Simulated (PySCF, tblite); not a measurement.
# C₃H₅F₃O: deprotonation, part 2 of 2

tblite 0.8.0 and PySCF 2.14.0. Atoms count from 0. The steps go on from the part before.

## 11. Single point (C₃H₄F₃O−): wB97X-D3(BJ)/ma-def2-TZVP

Geometry: PBE0-D3(BJ)/ma-def2-SVP.

What the job is given:

```
{"job": {"kind": "sp", "xc": "wB97X", "basis": "ma-def2-TZVP", "d3": "d3bj", "grid": 2}, "charge": -1, "multiplicity": 1}
C      0.707600    -0.788393     0.773694
C      0.372679     0.049321    -0.489643
O      1.096239     1.137055    -0.631688
C     -1.147585     0.344563    -0.459190
F     -1.921659    -0.784732    -0.406156
F     -1.566624     1.004571    -1.554149
F     -1.536065     1.087187     0.598380
H      0.120233    -1.720544     0.866238
H      1.776449    -1.044529     0.715816
H      0.559466    -0.170007     1.674331
H      0.420126    -0.694048    -1.358800
```

The log of the run:

```text
coarse grid: 10088 points
cycle   1  E = -491.4682229346  dE =  1.097e+00  |g| = 1.338e+00  |ddm| = 2.358e+00
cycle   2  E = -491.1158371812  dE =  3.524e-01  |g| = 1.954e+00  |ddm| = 1.370e+01
cycle   3  E = -491.7915882153  dE = -6.758e-01  |g| = 2.372e-01  |ddm| = 1.276e+01
cycle   4  E = -491.8004066089  dE = -8.818e-03  |g| = 9.733e-02  |ddm| = 3.616e-01
cycle   5  E = -491.8019867633  dE = -1.580e-03  |g| = 1.247e-02  |ddm| = 2.899e-01
cycle   6  E = -491.8020470730  dE = -6.031e-05  |g| = 4.766e-03  |ddm| = 1.135e-01
cycle   7  E = -491.8020572536  dE = -1.018e-05  |g| = 1.577e-03  |ddm| = 5.193e-02
cycle   8  E = -491.8020589055  dE = -1.652e-06  |g| = 7.567e-04  |ddm| = 2.637e-02
final grid: 101136 points
cycle   9  E = -491.8087126365  dE = -8.627e-05  |g| = 7.528e-03  |ddm| = 5.313e-02
cycle  10  E = -491.8087119368  dE =  6.997e-07  |g| = 7.612e-03  |ddm| = 1.686e-02
cycle  11  E = -491.8087200582  dE = -8.121e-06  |g| = 8.791e-04  |ddm| = 7.592e-03
cycle  12  E = -491.8087201850  dE = -1.268e-07  |g| = 3.831e-04  |ddm| = 2.954e-03
cycle  13  E = -491.8087202132  dE = -2.826e-08  |g| = 9.023e-05  |ddm| = 1.039e-03
cycle  14  E = -491.8087202163  dE = -3.114e-09  |g| = 3.251e-05  |ddm| = 5.720e-04
converged SCF energy = -491.8087202163
```

Wall time 17 s (1 thread of Arm Neoverse V1, shared host); peak memory 1.1 GiB.

## 12. Single point (C₃H₅F₃O): wB97X-D3(BJ)/ma-def2-TZVP in water

Geometry: PBE0-D3(BJ)/ma-def2-SVP.

What the job is given:

```
{"job": {"kind": "sp", "xc": "wB97X", "basis": "ma-def2-TZVP", "d3": "d3bj", "grid": 2, "solvent": "water"}, "charge": 0, "multiplicity": 1}
C      0.813685    -0.974483     0.417293
C      0.198540     0.045901    -0.523543
O      0.988508     1.185527    -0.694118
C     -1.204387     0.457953    -0.076467
F     -1.997338    -0.606852     0.091449
F     -1.790225     1.264178    -0.959601
F     -1.157026     1.115318     1.096052
H      0.199479    -1.883081     0.484302
H      1.809028    -1.249575     0.042470
H      0.925438    -0.560427     1.431672
H      0.074048    -0.392999    -1.526824
H      1.140600     1.596495     0.165197
```

The log of the run:

```text
final grid: 106504 points
cycle   1  E = -492.4084740392  dE = -8.367e-04  |g| = 1.852e-02  |ddm| = 2.482e-01
cycle   2  E = -492.4085386090  dE = -6.457e-05  |g| = 1.670e-02  |ddm| = 5.795e-02
cycle   3  E = -492.4085828338  dE = -4.422e-05  |g| = 2.871e-03  |ddm| = 1.524e-02
cycle   4  E = -492.4085872374  dE = -4.404e-06  |g| = 6.777e-04  |ddm| = 1.531e-02
cycle   5  E = -492.4085875114  dE = -2.740e-07  |g| = 1.930e-04  |ddm| = 3.819e-03
cycle   6  E = -492.4085875221  dE = -1.075e-08  |g| = 9.092e-05  |ddm| = 4.304e-04
cycle   7  E = -492.4085875244  dE = -2.298e-09  |g| = 2.320e-05  |ddm| = 2.289e-04
converged SCF energy = -492.4085875244
```

Wall time 15 s (1 thread of Arm Neoverse V1, shared host); peak memory 1.4 GiB.

## 13. Single point (C3H4F3O−): wB97X-D3(BJ)/ma-def2-TZVP in water

Geometry: PBE0-D3(BJ)/ma-def2-SVP.

What the job is given:

```
{"job": {"kind": "sp", "xc": "wB97X", "basis": "ma-def2-TZVP", "d3": "d3bj", "grid": 2, "solvent": "water"}, "charge": -1, "multiplicity": 1}
C      0.707600    -0.788393     0.773694
C      0.372679     0.049321    -0.489643
O      1.096239     1.137055    -0.631688
C     -1.147585     0.344563    -0.459190
F     -1.921659    -0.784732    -0.406156
F     -1.566624     1.004571    -1.554149
F     -1.536065     1.087187     0.598380
H      0.120233    -1.720544     0.866238
H      1.776449    -1.044529     0.715816
H      0.559466    -0.170007     1.674331
H      0.420126    -0.694048    -1.358800
```

The log of the run:

```text
final grid: 101136 points
cycle   1  E = -491.9080232919  dE = -3.887e-03  |g| = 4.956e-02  |ddm| = 9.324e-01
cycle   2  E = -491.9083134598  dE = -2.902e-04  |g| = 5.494e-02  |ddm| = 2.623e-01
cycle   3  E = -491.9088218236  dE = -5.084e-04  |g| = 6.779e-03  |ddm| = 6.471e-02
cycle   4  E = -491.9088625455  dE = -4.072e-05  |g| = 3.335e-03  |ddm| = 8.394e-02
cycle   5  E = -491.9088676856  dE = -5.140e-06  |g| = 1.013e-03  |ddm| = 2.176e-02
cycle   6  E = -491.9088681571  dE = -4.716e-07  |g| = 4.059e-04  |ddm| = 3.754e-03
cycle   7  E = -491.9088682357  dE = -7.855e-08  |g| = 1.426e-04  |ddm| = 1.441e-03
cycle   8  E = -491.9088682507  dE = -1.506e-08  |g| = 3.533e-05  |ddm| = 8.047e-04
cycle   9  E = -491.9088682519  dE = -1.195e-09  |g| = 1.667e-05  |ddm| = 1.966e-04
converged SCF energy = -491.9088682519
```

Wall time 16 s (1 thread of Arm Neoverse V1, shared host); peak memory 1.3 GiB.

## 14. Deprotonation: wB97X-D3(BJ)/ma-def2-TZVP

This step combines the energies above: geometries from PBE0-D3(BJ)/ma-def2-SVP, zero-point and thermal terms from PBE0-D3(BJ)/ma-def2-SVP.

What the job is given:

```
{"job": {"kind": "ac", "geom": {"xc": "PBE0", "basis": "ma-def2-SVP", "d3": "d3bj", "grid": 1}, "hess": 1, "level": {"xc": "wB97X", "basis": "ma-def2-TZVP", "d3": "d3bj", "solvents": ["water"]}}, "charge": 0, "multiplicity": 1}
C      0.813685    -0.974483     0.417293
C      0.198540     0.045901    -0.523543
O      0.988508     1.185527    -0.694118
C     -1.204387     0.457953    -0.076467
F     -1.997338    -0.606852     0.091449
F     -1.790225     1.264178    -0.959601
F     -1.157026     1.115318     1.096052
H      0.199479    -1.883081     0.484302
H      1.809028    -1.249575     0.042470
H      0.925438    -0.560427     1.431672
H      0.074048    -0.392999    -1.526824
H      1.140600     1.596495     0.165197
```

Output (the driver's rows laid out field by field):

```text
deprotonation site by site, wB97X-D3(BJ)/ma-def2-TZVP // PBE0-D3(BJ)/ma-def2-SVP

row 1
  formula                 C3H4F3O
  charge                  -1
  multiplicity            1
  smiles                  C[C@H]([O-])C(F)(F)F
  kept                    yes
  pieces                  1
  point_group             C1
  atom                    2
  element                 O
  electronic              1550.9
  enthalpy                1516.46
  free_energy             1485.45
  solution                water 1246.56
  share_gas               1.0
  share_solution          water 1.0
```

Wall time 15 min (1 thread of Arm Neoverse V1, shared host); peak memory 1.3 GiB.

Energy needed to remove a proton (kJ/mol, gas phase, 298 K for the thermal columns):

```csv
site,product,electronic,enthalpy,free energy
O2,C[C@H]([O-])C(F)(F)F,1550.9,1516.5,1485.5
```

Free energies in a continuum (kJ/mol, same sign; the bare proton is left unsolvated, so these are no solution acidities or basicities): water: O2 1246.6.

## 15. Single point (C₃H₅F₃O): wB97X-D3(BJ)/6-311+G**

Geometry: PBE0-D3(BJ)/ma-def2-SVP.

Settings changed since step 14:

```diff
@@ -1,2 +1,2 @@
-{"job": {"kind": "ac", "geom": {"xc": "PBE0", "basis": "ma-def2-SVP", "d3": "d3bj", "grid": 1}, "hess": 1, "level": {"xc": "wB97X", "basis": "ma-def2-TZVP", "d3": "d3bj", "solvents": ["water"]}}, "charge": 0, "multiplicity": 1}
+{"job": {"kind": "sp", "xc": "wB97X", "basis": "6-311+G**", "d3": "d3bj", "grid": 2}, "charge": 0, "multiplicity": 1}
 C      0.813685    -0.974483     0.417293
```

The log of the run:

```text
coarse grid: 10704 points
cycle   1  E = -492.0947152858  dE =  1.264e+00  |g| = 1.121e+00  |ddm| = 2.846e+00
cycle   2  E = -492.0819707700  dE =  1.274e-02  |g| = 1.260e+00  |ddm| = 1.728e+00
cycle   3  E = -492.3167165723  dE = -2.347e-01  |g| = 5.681e-02  |ddm| = 7.945e-01
cycle   4  E = -492.3173005400  dE = -5.840e-04  |g| = 2.285e-02  |ddm| = 7.058e-02
cycle   5  E = -492.3174029421  dE = -1.024e-04  |g| = 6.999e-03  |ddm| = 2.786e-02
cycle   6  E = -492.3174123217  dE = -9.380e-06  |g| = 2.647e-03  |ddm| = 8.997e-03
final grid: 106504 points
cycle   7  E = -492.3377074849  dE = -7.152e-05  |g| = 9.510e-03  |ddm| = 2.918e-02
cycle   8  E = -492.3377075033  dE = -1.846e-08  |g| = 9.210e-03  |ddm| = 9.436e-03
cycle   9  E = -492.3377186807  dE = -1.118e-05  |g| = 6.098e-04  |ddm| = 4.824e-03
cycle  10  E = -492.3377187400  dE = -5.924e-08  |g| = 2.186e-04  |ddm| = 6.072e-04
cycle  11  E = -492.3377187478  dE = -7.867e-09  |g| = 5.631e-05  |ddm| = 2.565e-04
converged SCF energy = -492.3377187478
```

Wall time 7.7 s (1 thread of Arm Neoverse V1, shared host); peak memory 0.9 GiB.

## 16. Single point (C₃H₄F₃O−): wB97X-D3(BJ)/6-311+G**

Geometry: PBE0-D3(BJ)/ma-def2-SVP.

What the job is given:

```
{"job": {"kind": "sp", "xc": "wB97X", "basis": "6-311+G**", "d3": "d3bj", "grid": 2}, "charge": -1, "multiplicity": 1}
C      0.707600    -0.788393     0.773694
C      0.372679     0.049321    -0.489643
O      1.096239     1.137055    -0.631688
C     -1.147585     0.344563    -0.459190
F     -1.921659    -0.784732    -0.406156
F     -1.566624     1.004571    -1.554149
F     -1.536065     1.087187     0.598380
H      0.120233    -1.720544     0.866238
H      1.776449    -1.044529     0.715816
H      0.559466    -0.170007     1.674331
H      0.420126    -0.694048    -1.358800
```

The log of the run:

```text
coarse grid: 10088 points
cycle   1  E = -491.3924456282  dE =  1.115e+00  |g| = 1.330e+00  |ddm| = 2.761e+00
cycle   2  E = -491.1027995271  dE =  2.896e-01  |g| = 1.877e+00  |ddm| = 2.017e+01
cycle   3  E = -491.7186298662  dE = -6.158e-01  |g| = 2.019e-01  |ddm| = 1.831e+01
cycle   4  E = -491.7246400104  dE = -6.010e-03  |g| = 9.162e-02  |ddm| = 3.969e-01
cycle   5  E = -491.7260120857  dE = -1.372e-03  |g| = 1.114e-02  |ddm| = 4.180e-01
cycle   6  E = -491.7260515719  dE = -3.949e-05  |g| = 4.184e-03  |ddm| = 9.589e-02
cycle   7  E = -491.7260578394  dE = -6.267e-06  |g| = 1.337e-03  |ddm| = 2.805e-02
final grid: 101136 points
cycle   8  E = -491.7482297762  dE = -6.946e-05  |g| = 8.117e-03  |ddm| = 3.503e-02
cycle   9  E = -491.7482288462  dE =  9.300e-07  |g| = 8.171e-03  |ddm| = 1.839e-02
cycle  10  E = -491.7482382412  dE = -9.395e-06  |g| = 8.619e-04  |ddm| = 1.435e-02
cycle  11  E = -491.7482383677  dE = -1.265e-07  |g| = 3.853e-04  |ddm| = 2.632e-03
cycle  12  E = -491.7482383977  dE = -3.006e-08  |g| = 8.534e-05  |ddm| = 9.604e-04
cycle  13  E = -491.7482384011  dE = -3.389e-09  |g| = 3.316e-05  |ddm| = 3.379e-04
converged SCF energy = -491.7482384011
```

Wall time 7.9 s (1 thread of Arm Neoverse V1, shared host); peak memory 0.86 GiB.

## 17. Deprotonation: wB97X-D3(BJ)/6-311+G**

This step combines the energies above: geometries from PBE0-D3(BJ)/ma-def2-SVP, zero-point and thermal terms from PBE0-D3(BJ)/ma-def2-SVP.

What the job is given:

```
{"job": {"kind": "ac", "geom": {"xc": "PBE0", "basis": "ma-def2-SVP", "d3": "d3bj", "grid": 1}, "hess": 1, "level": {"xc": "wB97X", "basis": "6-311+G**", "d3": "d3bj"}}, "charge": 0, "multiplicity": 1}
C      0.813685    -0.974483     0.417293
C      0.198540     0.045901    -0.523543
O      0.988508     1.185527    -0.694118
C     -1.204387     0.457953    -0.076467
F     -1.997338    -0.606852     0.091449
F     -1.790225     1.264178    -0.959601
F     -1.157026     1.115318     1.096052
H      0.199479    -1.883081     0.484302
H      1.809028    -1.249575     0.042470
H      0.925438    -0.560427     1.431672
H      0.074048    -0.392999    -1.526824
H      1.140600     1.596495     0.165197
```

Output (the driver's rows laid out field by field):

```text
deprotonation site by site, wB97X-D3(BJ)/6-311+G** // PBE0-D3(BJ)/ma-def2-SVP

row 1
  formula                 C3H4F3O
  charge                  -1
  multiplicity            1
  smiles                  C[C@H]([O-])C(F)(F)F
  kept                    yes
  pieces                  1
  point_group             C1
  atom                    2
  element                 O
  electronic              1547.68
  enthalpy                1513.24
  free_energy             1482.23
  share_gas               1.0
```

It took 16 s on 1 thread of Arm Neoverse V1, shared host; peak memory 0.86 GiB.

Energy needed to remove a proton (kJ/mol, gas phase, 298 K for the thermal columns):

```csv
site,product,electronic,enthalpy,free energy
O2,C[C@H]([O-])C(F)(F)F,1547.7,1513.2,1482.2
```

## 18. Outcome

This closing draws on all 2 parts.

```
                                           quantity                  value
          strongest single infrared mode (GFN2-xTB)  1100 cm⁻¹, 345 km/mol
                       zero-point energy (GFN2-xTB)          51.3 kcal/mol
                                        point group                     C1
               rotational constants (main isotopes)   3.52, 2.41, 1.98 GHz
ΔH of deprotonation, O2 (wB97X-D3(BJ)/ma-def2-TZVP)          1516.5 kJ/mol
   ΔH of deprotonation, O2 (wB97X-D3(BJ)/6-311+G**)          1513.2 kJ/mol
```

**Reading.** All 30 modes are real, so the xTB geometry is a minimum. The strongest single mode, at 1100 cm⁻¹, moves mainly C3. Unscaled tight-binding wavenumbers are off by several per cent, some by more. Its intensities can rank the bands wrongly. Over 7 steps the energy fell by 0.021 eV; of the close pairs, C0–H7 changed most, 1.086 to 1.099 Å (PBE0/ma-def2-SVP). The ΔH of deprotonation at O2 is 1516.5 kJ/mol at wB97X-D3(BJ)/ma-def2-TZVP; zero-point and thermal terms move it by -34.4 kJ/mol from the electronic value.
